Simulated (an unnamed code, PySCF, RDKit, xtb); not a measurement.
# GaSi2H4ClF+: a search for the lowest isomer, part 2 of 2

Only the formula GaSi2H4ClF+ is given (charge +1). Aim: find the structure of lowest free energy at 298.15 K, then its properties.

xtb, the unnamed code and PySCF; isolated molecules. Earlier steps stand in the parts before.

**10. Energies at the top level**

Each finalist gets a single point at CCSD(T)/def2-SVP + MP2/def2-TZVPP - MP2/def2-SVP.

c402c, CCSD(T)/def2-SVP:

File input.yaml:

```yaml
basis:
  gaussian:
    orbitals: def2-SVP
crystal:
  periodic: [false, false, false]
  atoms:
    - symbol: Cl
      position_ang: [-3.391501, -1.787951, 1.424394]
    - symbol: F
      position_ang: [-1.533178, -0.317134, -1.057843]
    - symbol: Ga
      position_ang: [-1.398854, -1.555597, 0.800670]
    - symbol: Si
      position_ang: [0.978059, -1.369213, 0.193714]
    - symbol: Si
      position_ang: [0.067215, -0.110474, -1.590992]
    - symbol: H
      position_ang: [1.475795, -2.736415, -0.070722]
    - symbol: H
      position_ang: [1.662142, -0.661201, 1.297189]
    - symbol: H
      position_ang: [0.356564, 1.334259, -1.545381]
    - symbol: H
      position_ang: [0.168454, -0.747055, -2.916723]
total_charge: 1
correlation:
  method: ccsd_t
  frozen_orbitals: {Cl: 5, F: 1, Ga: 9, H: 0, Si: 5}
```

Started as:

```console
$ dft run input.yaml --threads 2 --pin off --max-ram 4350MiB --events-out events.jsonl --progress --plain --runs-dir runs
```

Log, shortened:

```text
Warning: RAYON_NUM_THREADS=2 ignored (pool sized by the plan → 2); use --threads N
Functional definition: HF
  name "HF"
[...]
1141 factors; integrals over basis functions are off by at most 1.1e-3 eV
[...]
mean field -83310.28029455 eV, -3061.5963310886 hartree, gradient 7.8e-6 eV, S^2 0.000000; 0 other end points of the search recorded, 0 dependent functions left out
25 core orbitals not correlated: weight in the atoms' cores, before any rotation towards them, 1.000 or more for the frozen orbitals, at most 0.000 for the correlated occupied ones
reference -83310.28029455 eV, -3061.5963310886 hartree; 19, 19 occupied and 76, 76 virtual orbitals, 1141 factors
second order -19.02517832 eV of doubles, -0.00000000 eV of singles
cycle   1  -19.40154354 eV  change   -3.8e-1 eV  update   1.2e-1
[...]
cycle   9  -20.14417685 eV  change   -2.7e-5 eV  update   2.7e-5
perturbative correction -0.55694264 eV, -0.0204672647 hartree
Total energy: -83330.98141405 eV, -3062.3570831983 hartree
```

Wall time 9.9 s (2 threads of Intel Xeon Platinum 8375C at 2.90GHz (Ice Lake), shared host).

**11. c402c at MP2/def2-TZVPP**

File input.yaml:

```yaml
crystal:
  periodic: [false, false, false]
  atoms:
    - {symbol: Cl, position_ang: [-3.391501, -1.787951, 1.424394]}
    - {symbol: F, position_ang: [-1.533178, -0.317134, -1.057843]}
    - {symbol: Ga, position_ang: [-1.398854, -1.555597, 0.800670]}
    - {symbol: Si, position_ang: [0.978059, -1.369213, 0.193714]}
    - {symbol: Si, position_ang: [0.067215, -0.110474, -1.590992]}
    - {symbol: H, position_ang: [1.475795, -2.736415, -0.070722]}
    - {symbol: H, position_ang: [1.662142, -0.661201, 1.297189]}
    - {symbol: H, position_ang: [0.356564, 1.334259, -1.545381]}
    - {symbol: H, position_ang: [0.168454, -0.747055, -2.916723]}
basis:
  gaussian: {orbitals: def2-TZVPP}
total_charge: 1
correlation: {method: mp2, frozen_orbitals: {Cl: 5, F: 1, Ga: 9, H: 0, Si: 5}}
```

Started as:

```console
$ dft run input.yaml --threads 2 --pin off --max-ram 4350MiB --events-out events.jsonl --progress --plain --runs-dir runs
```

Log, shortened:

```text
Warning: RAYON_NUM_THREADS=2 ignored (pool sized by the plan → 2); use --threads N
[... 2 set-up lines as earlier in the session ...]
[...]
1568 factors; integrals over basis functions are off by at most 1.2e-3 eV
[...]
mean field -83330.43922934 eV, -3062.3371582780 hartree, gradient 1.3e-6 eV, S^2 0.000000; 0 other end points of the search recorded, 0 dependent functions left out
25 core orbitals not correlated: weight in the atoms' cores, before any rotation towards them, 1.000 or more for the frozen orbitals, at most 0.000 for the correlated occupied ones
reference -83330.43922934 eV, -3062.3371582780 hartree; 19, 19 occupied and 217, 217 virtual orbitals, 1568 factors
second order -23.73243693 eV of doubles, -0.00000000 eV of singles
Total energy: -83354.17166627 eV, -3063.2093092486 hartree
```

It took 6.9 s on 2 threads of Intel Xeon Platinum 8375C at 2.90GHz (Ice Lake), shared host; peak memory 0.72 GiB.

**12. c188b at CCSD(T)/def2-SVP**

File input.yaml:

```yaml
crystal:
  periodic: [false, false, false]
  atoms:
    - symbol: Cl
      position_ang: [2.690352, -1.310337, -0.295746]
    - symbol: F
      position_ang: [-1.577475, 1.503956, 0.383671]
    - symbol: Ga
      position_ang: [0.951277, -0.487402, 0.554672]
    - symbol: Si
      position_ang: [-1.146486, 0.535473, 1.587414]
    - symbol: Si
      position_ang: [-0.522121, 1.575362, 3.622860]
    - symbol: H
      position_ang: [-1.962172, -0.702390, 1.563919]
    - symbol: H
      position_ang: [0.473365, 2.615194, 3.284976]
    - symbol: H
      position_ang: [0.060476, 0.470293, 4.419455]
    - symbol: H
      position_ang: [-1.774184, 2.112549, 4.198546]
basis:
  gaussian: {orbitals: def2-SVP}
total_charge: 1
correlation: {method: ccsd_t, frozen_orbitals: {Cl: 5, F: 1, Ga: 9, H: 0, Si: 5}}
```

Started as:

```console
$ dft run input.yaml --threads 2 --pin off --max-ram 4350MiB --events-out events.jsonl --progress --plain --runs-dir runs
```

Log, shortened:

```text
Warning: RAYON_NUM_THREADS=2 ignored (pool sized by the plan → 2); use --threads N
[... 2 set-up lines as earlier in the session ...]
[...]
1142 factors; integrals over basis functions are off by at most 1.1e-3 eV
[...]
mean field -83309.87253796 eV, -3061.5813463101 hartree, gradient 1.5e-6 eV, S^2 0.000000; 0 other end points of the search recorded, 0 dependent functions left out
25 core orbitals not correlated: weight in the atoms' cores, before any rotation towards them, 1.000 or more for the frozen orbitals, at most 0.000 for the correlated occupied ones
reference -83309.87253796 eV, -3061.5813463101 hartree; 19, 19 occupied and 76, 76 virtual orbitals, 1142 factors
second order -18.91292714 eV of doubles, -0.00000000 eV of singles
cycle   1  -19.31635356 eV  change   -4.0e-1 eV  update   1.2e-1
[...]
cycle  10  -20.07093111 eV  change   -1.1e-5 eV  update   1.6e-5
perturbative correction -0.55060412 eV, -0.0202343283 hartree
Total energy: -83330.49407319 eV, -3062.3391737523 hartree
```

Run time: 9.9 s. Hardware: 2 threads of Intel Xeon Platinum 8375C at 2.90GHz (Ice Lake), shared host.

**13. Free energies and the winner**

Energies in kcal/mol from c402c; G adds the thermal terms to the CCSD(T)/def2-SVP + MP2/def2-TZVPP - MP2/def2-SVP energy.

| label | SMILES | spin | B3LYP/6-31G* | HF/def2-SVP | MP2/def2-SVP | CCSD(T)/def2-SVP + MP2/def2-TZVPP - MP2/def2-SVP | G | share at equilibrium | T1 |
| --- | --- | --- | --- | --- | --- | --- | --- | --- | --- |
| c402c | [Cl][Ga]1[F][SiH2][SiH2]1 ‡ | singlet | 0.0 | 0.0 | 0.0 | 0.0 | 0.0 | 96.2 % | 0.014 |
| c128ar | F[Si@H](Cl)[Ga+][SiH3] | singlet | 7.0 | 8.8 | 13.5 | 5.2 | 1.9 | 3.6 % | 0.013 |
| c249ar | [Cl][SiH]1[F][GaH][SiH2]1 ‡ | singlet | 6.8 | 7.7 | 7.8 | 4.7 | 4.0 | 0.1 % | 0.013 |
| c188b | F[Si@H]([SiH3])[Ga+][Cl] | singlet | 6.5 | 9.4 | 12.0 | 6.4 | 4.2 | 0.1 % | 0.014 |

‡ marks the bonded skeleton alone, with all bonds drawn single: no Lewis structure was assigned that passes a check against the bond lengths.

Lowest found: c402c, `[Cl][Ga]1[F][SiH2][SiH2]1` ‡, a singlet of point group Cs. Bond lengths: Cl1–Ga3 2.101 Å, Ga3–Si4 2.460 Å, F2–Si5 1.699 Å, Si4–Si5 2.366 Å, Si4–H6 1.479 Å, Si4–H7 1.479 Å, Si5–H8 1.474 Å, Si5–H9 1.474 Å. Some angles: Cl1–Ga3–Si4 176.4°, Ga3–Si4–Si5 81.6°, F2–Si5–Si4 93.5°, Ga3–Si4–H6 107.4°, Ga3–Si4–H7 107.4°, Si5–Si4–H6 119.1°, Si5–Si4–H7 119.1°, F2–Si5–H8 107.1°, F2–Si5–H9 107.1°, Si4–Si5–H8 115.0°.

```xyz
9

Cl   -3.3915   -1.7880    1.4244
F    -1.5332   -0.3171   -1.0578
Ga   -1.3989   -1.5556    0.8007
Si    0.9781   -1.3692    0.1937
Si    0.0672   -0.1105   -1.5910
H     1.4758   -2.7364   -0.0707
H     1.6621   -0.6612    1.2972
H     0.3566    1.3343   -1.5454
H     0.1685   -0.7471   -2.9167
```

‡ marks the bonded skeleton alone, with all bonds drawn single: no Lewis structure was assigned that passes a check against the bond lengths.

**14. Density, orbitals and dipole (PBE0/def2-SVPD)**

File input.yaml:

```yaml
crystal:
  periodic: [false, false, false]
  atoms:
    - {symbol: Cl, position_ang: [-3.391501, -1.787951, 1.424394]}
    - {symbol: F, position_ang: [-1.533178, -0.317134, -1.057843]}
    - {symbol: Ga, position_ang: [-1.398854, -1.555597, 0.800670]}
    - {symbol: Si, position_ang: [0.978059, -1.369213, 0.193714]}
    - {symbol: Si, position_ang: [0.067215, -0.110474, -1.590992]}
    - {symbol: H, position_ang: [1.475795, -2.736415, -0.070722]}
    - {symbol: H, position_ang: [1.662142, -0.661201, 1.297189]}
    - {symbol: H, position_ang: [0.356564, 1.334259, -1.545381]}
    - {symbol: H, position_ang: [0.168454, -0.747055, -2.916723]}
basis:
  gaussian: {orbitals: def2-SVPD}
total_charge: 1
hamiltonian: {xc: {name: PBE0}}
output: {forces: true, orbitals: {seedname: orbitals}}
```

Started as:

```console
$ dft run input.yaml --threads 2 --pin off --max-ram 4350MiB --events-out events.jsonl --progress --plain --runs-dir runs
```

Log, shortened:

```text
Warning: RAYON_NUM_THREADS=2 ignored (pool sized by the plan → 2); use --threads N
Functional definition: PBE0
  name "PBE0"
[...]
1603 factors; integrals over basis functions are off by at most 9.4e-4 eV
[...]
mean field -83396.15069236 eV, -3064.7520100031 hartree, gradient 4.0e-5 eV, S^2 0.000000; 0 other end points of the search recorded, 0 dependent functions left out
[...]
Atom 4 at     0.067215    -0.110474    -1.590992 Å, force     0.479987    -0.022285    -0.032539 eV/Å
Atom 5 at     1.475795    -2.736415    -0.070722 Å, force     0.028488    -0.124266    -0.051460 eV/Å
Atom 6 at     1.662142    -0.661201     1.297189 Å, force     0.047936     0.091289     0.091087 eV/Å
Atom 7 at     0.356564     1.334259    -1.545381 Å, force    -0.036406     0.127418     0.014867 eV/Å
Atom 8 at     0.168454    -0.747055    -2.916723 Å, force    -0.053325    -0.058066    -0.107838 eV/Å
Dipole moment:     1.029929     0.084606    -0.268961 e Å
```

Wall time 5.7 s (2 threads of Intel Xeon Platinum 8375C at 2.90GHz (Ice Lake), shared host).

**15. Frequencies after a tight-binding relaxation (GFN2-xTB)**

File start.xyz:

```xyz
9
c402c
Cl    -3.391501    -1.787951     1.424394
F     -1.533178    -0.317134    -1.057843
Ga    -1.398854    -1.555597     0.800670
Si     0.978059    -1.369213     0.193714
Si     0.067215    -0.110474    -1.590992
H      1.475795    -2.736415    -0.070722
H      1.662142    -0.661201     1.297189
H      0.356564     1.334259    -1.545381
H      0.168454    -0.747055    -2.916723
```

Started as:

```console
$ xtb start.xyz --gfn 2 --ohess tight --chrg 1
```

Log, shortened:

```text
[...]
         ::                     SUMMARY                     ::
         :::::::::::::::::::::::::::::::::::::::::::::::::::::
         :: total energy             -15.714519103150 Eh    ::
         :: gradient norm              0.000294562311 Eh/a0 ::
         :: HOMO-LUMO gap              2.904730112621 eV    ::
         ::.................................................::
         :: SCC energy               -15.766585302423 Eh    ::
         :: -> isotropic ES            0.127885378172 Eh    ::
         :: -> anisotropic ES         -0.017833914270 Eh    ::
         :: -> anisotropic XC         -0.004056888410 Eh    ::
         :: -> dispersion             -0.005823482282 Eh    ::
         :: repulsion energy           0.052066199273 Eh    ::
         :: add. restraining           0.000000000000 Eh    ::
         :: total charge               1.000000000000 e     ::
         :::::::::::::::::::::::::::::::::::::::::::::::::::::
[...]
          | TOTAL ENERGY              -15.714519103146 Eh   |
          | TOTAL ENTHALPY            -15.669068036981 Eh   |
          | TOTAL FREE ENERGY         -15.715971878504 Eh   |
          | GRADIENT NORM               0.000294604094 Eh/α |
[...]
```

**16. Electronic excitations (TD-B3LYP/def2-SVPD)**

An in-house driver calls PySCF's response routines at TD-B3LYP/def2-SVPD; it has no typed input.

Log:

```text
coarse grid: 41744 points
cycle   1  E = -3065.4824963972  dE = -2.301e-02  |g| = 7.765e-01  |ddm| = 3.509e+00
cycle   2  E = -3065.2417712247  dE =  2.407e-01  |g| = 1.354e+00  |ddm| = 2.823e+00
cycle   3  E = -3065.5943035731  dE = -3.525e-01  |g| = 1.311e-01  |ddm| = 1.765e+00
cycle   4  E = -3065.5979384980  dE = -3.635e-03  |g| = 4.246e-02  |ddm| = 2.554e-01
cycle   5  E = -3065.5982533967  dE = -3.149e-04  |g| = 1.072e-02  |ddm| = 5.144e-02
cycle   6  E = -3065.5982786600  dE = -2.526e-05  |g| = 3.311e-03  |ddm| = 1.863e-02
cycle   7  E = -3065.5982809060  dE = -2.246e-06  |g| = 8.461e-04  |ddm| = 5.060e-03
final grid: 81984 points
cycle   8  E = -3065.5982160914  dE =  1.605e-07  |g| = 1.259e-03  |ddm| = 4.045e-03
cycle   9  E = -3065.5982155161  dE =  5.753e-07  |g| = 1.962e-03  |ddm| = 4.250e-03
cycle  10  E = -3065.5982165348  dE = -1.019e-06  |g| = 1.729e-04  |ddm| = 2.475e-03
cycle  11  E = -3065.5982165409  dE = -6.085e-09  |g| = 2.179e-05  |ddm| = 2.460e-04
cycle  12  E = -3065.5982165410  dE = -9.277e-11  |g| = 5.089e-06  |ddm| = 3.476e-05
converged SCF energy = -3065.5982165410

Static polarisability (au): isotropic 94.813, principal 70.268 87.748 126.424

Singlet excitations
state   eV       nm        f      main configurations
  1   5.0762    244.2   0.00231   H->L 0.98
  2   5.4492    227.5   0.00029   H-1->L 0.98
  3   5.4512    227.4   0.13664   H->L+1 0.74, H-3->L+1 0.12
  4   5.6076    221.1   0.02276   H-1->L+1 0.91
  5   5.6706    218.6   0.00447   H-2->L+1 0.96
  6   5.8012    213.7   0.01701   H-2->L 0.77, H-3->L+1 0.09
  7   6.0619    204.5   0.04716   H->L+2 0.94
  8   6.1120    202.9   0.02268   H-3->L 0.95

Triplet excitations (Tamm-Dancoff, eV): 4.4608 4.5376 5.2374
```

The roots found:

| excited state | energy (eV) | strength |
| --- | --- | --- |
| 1 | 5.076 | 0.0023 |
| 2 | 5.449 | 0.0003 |
| 3 | 5.451 | 0.1366 |
| 4 | 5.608 | 0.0228 |
| 5 | 5.671 | 0.0045 |
| 6 | 5.801 | 0.0170 |
| 7 | 6.062 | 0.0472 |
| 8 | 6.112 | 0.0227 |

**17. NMR shieldings (GIAO PBE0/pcSseg-1)**

An in-house driver calls PySCF's response routines at GIAO PBE0/pcSseg-1; it has no typed input.

Log:

```text
coarse grid: 41744 points
cycle   1  E = -3064.9815690492  dE = -4.813e-02  |g| = 1.134e+00  |ddm| = 2.898e+00
cycle   2  E = -3064.7630035292  dE =  2.186e-01  |g| = 1.596e+00  |ddm| = 1.858e+00
cycle   3  E = -3065.1267212456  dE = -3.637e-01  |g| = 1.771e-01  |ddm| = 1.227e+00
cycle   4  E = -3065.1329893772  dE = -6.268e-03  |g| = 6.238e-02  |ddm| = 1.970e-01
cycle   5  E = -3065.1335226067  dE = -5.332e-04  |g| = 1.502e-02  |ddm| = 5.041e-02
cycle   6  E = -3065.1335610117  dE = -3.841e-05  |g| = 3.665e-03  |ddm| = 1.528e-02
cycle   7  E = -3065.1335634303  dE = -2.419e-06  |g| = 1.166e-03  |ddm| = 4.276e-03
final grid: 81984 points
cycle   8  E = -3065.1335536726  dE =  1.235e-07  |g| = 1.456e-03  |ddm| = 3.056e-03
cycle   9  E = -3065.1335532390  dE =  4.336e-07  |g| = 1.997e-03  |ddm| = 3.612e-03
cycle  10  E = -3065.1335542251  dE = -9.861e-07  |g| = 1.840e-04  |ddm| = 1.999e-03
cycle  11  E = -3065.1335542313  dE = -6.154e-09  |g| = 3.101e-05  |ddm| = 1.852e-04
cycle  12  E = -3065.1335542314  dE = -1.410e-10  |g| = 4.124e-06  |ddm| = 2.573e-05
converged SCF energy = -3065.1335542314

GIAO shielding tensors (ppm)
atom      isotropic    diamagn.    paramagn.     s11        s22        s33       span
  0 Cl     652.282    1147.841    -495.559    358.961    494.485   1103.401    744.441
  1 F      308.350     474.283    -165.933    242.480    266.244    416.325    173.844
  2 Ga    1522.055    2638.865   -1116.810    960.665   1138.286   2467.215   1506.550
  3 Si     387.405     878.764    -491.359    304.309    401.903    456.003    151.694
  4 Si     313.064     875.998    -562.934    253.358    268.782    417.051    163.692
  5 H       25.921      26.520      -0.599     22.462     23.642     31.659      9.196
  6 H       25.921      26.729      -0.808     22.463     23.642     31.657      9.194
  7 H       25.141      26.978      -1.837     22.024     23.061     30.338      8.313
  8 H       25.142      26.161      -1.019     22.025     23.062     30.338      8.313
```

Isotropic shieldings (absolute, not shifts):

| atoms | shielding (ppm) |
| --- | --- |
| Cl1 | 652.3 |
| F2 | 308.3 |
| Ga3 | 1522.1 |
| Si4 | 387.4 |
| Si5 | 313.1 |
| H6 | 25.92 |
| H7 | 25.92 |
| H8 | 25.14 |
| H9 | 25.14 |

**18. One electron fewer at the same geometry (PBE0/def2-SVPD)**

Changes to input.yaml since step 14:

```diff
@@ -13,5 +13,9 @@
 basis:
-  gaussian: {orbitals: def2-SVPD}
-total_charge: 1
-hamiltonian: {xc: {name: PBE0}}
-output: {forces: true, orbitals: {seedname: orbitals}}
+  gaussian:
+    orbitals: def2-SVPD
+total_charge: 2
+magnetization:
+  spin_polarized: true
+  initial_magnetization: 1
+hamiltonian:
+  xc: {name: PBE0}
```

Started as:

```console
$ dft run input.yaml --threads 2 --pin off --max-ram 4350MiB --events-out events.jsonl --progress --plain --runs-dir runs
```

Log, shortened:

```text
Warning: RAYON_NUM_THREADS=2 ignored (pool sized by the plan → 2); use --threads N
[... 2 set-up lines as earlier in the session ...]
[...]
1603 factors; integrals over basis functions are off by at most 9.4e-4 eV
[...]
mean field -83380.99606494 eV, -3064.1950877176 hartree, gradient 1.8e-5 eV, S^2 0.759211; 8 other end points of the search recorded, 0 dependent functions left out
reference -83380.99611778 eV, -3064.1950896595 hartree; 44, 43 occupied and 124, 125 virtual orbitals, 1603 factors
Total energy: -83380.99611778 eV, -3064.1950896595 hartree
```

It took 20 s on 2 threads of Intel Xeon Platinum 8375C at 2.90GHz (Ice Lake), shared host; peak memory 0.75 GiB.

Difference from the parent: 15.15 eV.

**19. One electron more at the same geometry (PBE0/def2-SVPD)**

Changes to input.yaml since step 18:

```diff
@@ -15,3 +15,2 @@
     orbitals: def2-SVPD
-total_charge: 2
 magnetization:
@@ -20,2 +19,4 @@
 hamiltonian:
-  xc: {name: PBE0}
+  xc: pbe0
+scf:
+  lower_state_search: off
```

Started as:

```console
$ dft run input.yaml --threads 2 --pin off --max-ram 4350MiB --events-out events.jsonl --progress --plain --runs-dir runs
```

Log, shortened:

```text
Warning: RAYON_NUM_THREADS=2 ignored (pool sized by the plan → 2); use --threads N
[... 2 set-up lines as earlier in the session ...]
[...]
1603 factors; integrals over basis functions are off by at most 9.4e-4 eV
[...]
mean field -83401.45688722 eV, -3064.9470090674 hartree, gradient 1.8e-6 eV, S^2 0.757562; 0 other end points of the search recorded, 0 dependent functions left out
reference -83401.45693107 eV, -3064.9470106791 hartree; 45, 44 occupied and 123, 124 virtual orbitals, 1603 factors
Total energy: -83401.45693107 eV, -3064.9470106791 hartree
Checks for a lower state left out: stability, starts, cluster_reference, orbital_swaps, neighbouring_geometries, increment
```

Run time: 15 s. Hardware: 2 threads of Intel Xeon Platinum 8375C at 2.90GHz (Ice Lake), shared host; peak memory 0.76 GiB.

Parent less the species with the added electron: 5.31 eV.

**20. The triplet at the same geometry (PBE0/def2-SVPD)**

File input.yaml:

```yaml
crystal:
  periodic: [false, false, false]
  atoms:
    - symbol: Cl
      position_ang: [-3.391501, -1.787951, 1.424394]
    - symbol: F
      position_ang: [-1.533178, -0.317134, -1.057843]
    - symbol: Ga
      position_ang: [-1.398854, -1.555597, 0.800670]
    - symbol: Si
      position_ang: [0.978059, -1.369213, 0.193714]
    - symbol: Si
      position_ang: [0.067215, -0.110474, -1.590992]
    - symbol: H
      position_ang: [1.475795, -2.736415, -0.070722]
    - symbol: H
      position_ang: [1.662142, -0.661201, 1.297189]
    - symbol: H
      position_ang: [0.356564, 1.334259, -1.545381]
    - symbol: H
      position_ang: [0.168454, -0.747055, -2.916723]
basis:
  gaussian:
    orbitals: def2-SVPD
magnetization:
  spin_polarized: true
  initial_magnetization: 2
total_charge: 1
hamiltonian:
  xc: {name: PBE0}
```

Started as:

```console
$ dft run input.yaml --threads 2 --pin off --max-ram 4350MiB --events-out events.jsonl --progress --plain --runs-dir runs
```

Log, shortened:

```text
Warning: RAYON_NUM_THREADS=2 ignored (pool sized by the plan → 2); use --threads N
[... 2 set-up lines as earlier in the session ...]
[...]
1603 factors; integrals over basis functions are off by at most 9.4e-4 eV
[...]
mean field -83391.63003217 eV, -3064.5858788053 hartree, gradient 6.5e-6 eV, S^2 2.008288; 7 other end points of the search recorded, 0 dependent functions left out
reference -83391.63007723 eV, -3064.5858804612 hartree; 45, 43 occupied and 123, 125 virtual orbitals, 1603 factors
Total energy: -83391.63007723 eV, -3064.5858804612 hartree
```

It took 39 s on 2 threads of Intel Xeon Platinum 8375C at 2.90GHz (Ice Lake), shared host; peak memory 0.8 GiB.

It lies 4.52 eV above the singlet.

**21. What came out**

The summary covers parts 1 to 2.

| quantity | value |
| --- | --- |
| lowest structure found | [Cl][Ga]1[F][SiH2][SiH2]1 ‡, singlet, Cs |
| next finalist | F[Si@H](Cl)[Ga+][SiH3], singlet, 1.9 kcal/mol higher in G |
| share at equilibrium, among the finalists | 96.2 % |
| funnel | 137 starts, 101 minima at GFN2-xTB, 19 screening runs, 4 rescued, 6 relaxed, 4 ranked |
| harmonic wavenumbers, lowest and highest (B3LYP/6-31G*) | 61 and 2358 cm⁻¹ |
| rotational constants, same geometry | 0.1121, 0.03238, 0.0256 cm⁻¹ |
| HOMO energy (PBE0/def2-SVPD) | -13.31 eV |
| LUMO energy (PBE0/def2-SVPD) | -6.93 eV |
| HOMO–LUMO gap (PBE0/def2-SVPD) | 6.38 eV |
| lowest excitation (TD-B3LYP/def2-SVPD) | 5.08 eV (f = 0.002) |
| lowest triplet excitation, same level, Tamm-Dancoff | 4.46 eV |
| vertical ionisation energy | 15.15 eV |
| vertical recombination energy (electron added) | 5.31 eV |
| vertical triplet less singlet | +4.52 eV |

What this shows: The search ends on `[Cl][Ga]1[F][SiH2][SiH2]1` ‡. The margin, 1.9 kcal/mol, is modest. B3LYP/6-31G*, HF/def2-SVP and MP2/def2-SVP already put its bonding pattern lowest among the structures in one piece. 13 minima inside the window were never screened. The search is not exhaustive (a finite list of starts, one conformer a finalist), so a lower isomer can't be ruled out. Patterns outside the rules of the enumeration were met only by chance.

‡ marks the bonded skeleton alone, with all bonds drawn single: no Lewis structure was assigned that passes a check against the bond lengths.
